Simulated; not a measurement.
# C6H12 (SMILES CCC=C(C)C): PBE0/6-31G(d) (spherical functions)

What is the electronic atomisation energy of C6H12 at PBE0/6-31G* (spherical functions)? 

The results are computed with an electronic-structure code.

30 further runs of the same task are left out: 30 set aside as unsound or not needed. Runs told in other sessions of the task aren't counted.

## 1. The system as given

The species is C6H12 (18 atoms), meant as a singlet with charge 0. SMILES: `CCC=C(C)C`. The coordinates come from a PBE0-D4/def2-TZVP relaxation. This is one conformer, not always the lowest.

Some bond lengths: C1–C2 1.525 Å, C2–C3 1.493 Å, C3–C4 1.334 Å, C4–C5 1.498 Å, C4–C6 1.496 Å, C1–H7 1.093 Å, C1–H8 1.093 Å, C1–H9 1.093 Å, C2–H10 1.092 Å, C2–H11 1.097 Å, C3–H12 1.090 Å, C5–H13 1.096 Å, C5–H14 1.091 Å, C5–H15 1.096 Å, C6–H16 1.095 Å, C6–H17 1.095 Å. Some angles: C1–C2–C3 112.2°, C2–C3–C4 128.5°, C3–C4–C5 120.8°, C3–C4–C6 124.8°, C5–C4–C6 114.4°, C1–C2–H10 109.6°, C1–C2–H11 108.8°, C3–C2–H10 111.1°, C3–C2–H11 108.9°, C2–C1–H7 111.0°.

## 2. The energy at PBE0/6-31G(d) (spherical functions)

The input, run.yaml:

```yaml
basis:
  gaussian: {orbitals: 6-31G_st_-spherical.json}
crystal:
  periodic: [false, false, false]
  atoms:
    - {symbol: C, position_ang: [-2.230750, -1.211070, -0.510360]}
    - {symbol: C, position_ang: [-0.864800, -1.348630, 0.154700]}
    - {symbol: C, position_ang: [-0.334910, -0.036660, 0.630310]}
    - {symbol: C, position_ang: [0.760260, 0.610360, 0.229960]}
    - {symbol: C, position_ang: [1.125490, 1.937900, 0.818880]}
    - {symbol: C, position_ang: [1.715500, 0.110790, -0.807700]}
    - {symbol: H, position_ang: [-2.951700, -0.745670, 0.167130]}
    - {symbol: H, position_ang: [-2.629270, -2.185060, -0.804680]}
    - {symbol: H, position_ang: [-2.166670, -0.584650, -1.403210]}
    - {symbol: H, position_ang: [-0.167480, -1.828180, -0.535470]}
    - {symbol: H, position_ang: [-0.956770, -2.025990, 1.012780]}
    - {symbol: H, position_ang: [-0.945600, 0.450220, 1.390780]}
    - {symbol: H, position_ang: [2.114190, 1.898920, 1.289650]}
    - {symbol: H, position_ang: [0.402210, 2.260280, 1.569290]}
    - {symbol: H, position_ang: [1.181860, 2.708720, 0.042260]}
    - {symbol: H, position_ang: [2.717360, -0.008110, -0.380790]}
    - {symbol: H, position_ang: [1.810730, 0.839260, -1.620120]}
    - {symbol: H, position_ang: [1.420330, -0.842400, -1.243430]}
hamiltonian: {xc: {name: PBE0}}
accuracy: high
output: {orbitals: {seedname: orbitals}}
```

The basis set 6-31G* is read from a file made from the Basis Set Exchange's data (not shown).

Launch:

```
dft run run.yaml --threads 1 --pin off --max-ram 3480MiB --events-out events.jsonl --progress --plain --runs-dir runs
```

Log:

```text
Warning: RAYON_NUM_THREADS=1 ignored (pool sized by the plan → 1); use --threads N
Functional definition: PBE0
  name "PBE0"
  parameter a = 0.25
  parameter kappa = 0.804
  parameter beta = 0.06672455060314922
  exchange = (1 - a)*pbe_x(kappa = kappa, mu = beta*pi^2/3) + a*exact_x
  correlation = pbe_c(beta = beta)
2815 factors; integrals over basis functions are off by at most 7.2e-9 eV
mean field evaluation 1: about -6401.0104 eV, gradient 5.7e1 eV
mean field evaluation 2: about -6400.4743 eV, gradient 5.8e1 eV
mean field evaluation 4: about -6409.2267 eV, gradient 1.7e0 eV
mean field evaluation 8: about -6409.6715 eV, gradient 3.3e-1 eV
mean field evaluation 16: about -6409.6718 eV, gradient 4.1e-5 eV
mean field -6409.67180630 eV, -235.5510942498 hartree, gradient 4.8e-8 eV, S^2 0.000000; 0 other end points of the search recorded, 0 dependent functions left out
reference -6409.67180847 eV, -235.5510943296 hartree; 24, 24 occupied and 84, 84 virtual orbitals, 2815 factors
Total energy: -6409.67180847 eV, -235.5510943296 hartree
```

Run time: 16 s. Hardware: 1 thread of Arm Neoverse V1, shared host; peak memory 0.46 GiB.

## 3. The C atom, same level

The input, in.yaml:

```yaml
crystal:
  periodic: [false, false, false]
  atoms:
    - {symbol: C, position_ang: [0.000000, 0.000000, 0.000000]}
basis:
  gaussian:
    orbitals: 6-31G_st_-spherical.json
magnetization:
  spin_polarized: true
  initial_magnetization: 2
hamiltonian:
  xc: pbe0
accuracy: high
```

The basis set 6-31G* is read from a file made from the Basis Set Exchange's data (not shown).

Run the same way, it converges to -37.79246 Eh (log not shown).

## 4. The H atom, same level

The input, job.yaml:

```yaml
crystal:
  periodic: [false, false, false]
  atoms:
    - {symbol: H, position_ang: [0.000000, 0.000000, 0.000000]}
basis:
  gaussian: {orbitals: "6-31G*"}
total_charge: 0
magnetization: {spin_polarized: true, initial_magnetization: 1}
hamiltonian: {xc: {name: PBE0}}
accuracy: high
```

Run the same way, it converges to -0.49911 Eh (log not shown).

## 5. Outcome

Level: PBE0/6-31G* (spherical functions).

| quantity | value |
| --- | --- |
| molecule: total energy | -235.55109 Eh |
| molecule: HOMO energy | -6.40 eV |
| molecule: LUMO energy | 1.20 eV |
| molecule: HOMO–LUMO gap | 7.61 eV |
| C atom: total energy | -37.79246 Eh |
| C atom: ⟨S²⟩ | 2.002 |
| H atom: total energy | -0.49911 Eh |
| H atom: ⟨S²⟩ | 0.750 |
| electronic atomisation energy | 76.383 eV |

**Reading.** Taking the molecule apart into free atoms costs 76.38 eV (7370 kJ/mol), before zero-point energy and without spin-orbit coupling.
